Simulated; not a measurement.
# CH₄B₂BrF, SMILES CBB(F)Br: energies of removing a hydrogen

Computed with an electronic-structure code, Python API.

Interactive session:
```pycon
>>> import dft as az
>>> from ase import Atoms
>>> SETTINGS = {
...     "basis": "def2-TZVP",
...     "xc": "cam_b3lyp",
... }
>>> def energy(molecule, charge=0, unpaired=0):
...     calc = (
...         molecule.calculation()
...         .basis(gaussian=SETTINGS["basis"])
...         .functional(SETTINGS["xc"])  # exchange and correlation
...     )
...     if charge:
...         calc = calc.charge(charge)
...     if unpaired:
...         calc = calc.spin("collinear", total=unpaired)
...     return calc.run(threads=1).report["free_energy_ev"]
...
>>> def without(molecule, index):
...     rest = az.Crystal.molecule()
...     for i, site in enumerate(molecule.cartesian_sites):
...         if i != index:
...             rest = rest.atom(site.symbol, site.position_ang)
...     return rest
...
>>> atoms = Atoms(["C", "B", "B", "F", "Br", "H", "H", "H", "H"], positions=[
...     [-1.1442, -0.6842, 0.0474],
...     [0.1924, -0.149, -0.5557],
...     [1.1683, 0.8193, 0.3331],
...     [0.8929, 1.2282, 1.6779],
...     [2.9479, 1.4212, -0.4321],
...     [-1.7135, -1.2525, -0.7169],
...     [-0.9901, -1.2344, 0.9581],
...     [-1.7882, 0.255, 0.2739],
...     [0.523, -0.4499, -1.603],
... ])
>>> system = az.Crystal.molecule_from_ase(atoms)
>>> whole = energy(system, 0)

>>> hydrogen = energy(az.Crystal.molecule().atom("H", (0, 0, 0)), 0, 1)
>>> print(f"E(molecule) = {whole:.5f} eV, E(H) = {hydrogen:.5f} eV")
E(molecule) = -75222.52980 eV, E(H) = -13.57334 eV
>>> for index in [7, 8]:
...     radical = energy(without(system, index), 0, 1)
...     print(f"H{index}: homolysis {(radical + hydrogen - whole):.3f} eV")
...     anion = energy(without(system, index), -1)
...     print(f"H{index}: loss of a proton {(anion - whole):.3f} eV")
...
H7: homolysis 4.610 eV
H7: loss of a proton 15.778 eV
H8: homolysis 4.664 eV
H8: loss of a proton 17.622 eV
```

Total energies depend on the basis set; only differences at equal settings carry meaning. The geometry is a force-field or estimated start, not a minimum of this method, and the basis set is short of its limit. All parts are taken at fixed geometry, without zero-point energy. The spin-orbit lowering of heavy atoms is left out. Anions want diffuse functions, which this basis lacks. Timing: 110 s on 1 thread of Arm Neoverse V1 (shared host), peak memory 1 GiB.

(Lines on the test bed's own set-up are left out of the output.)
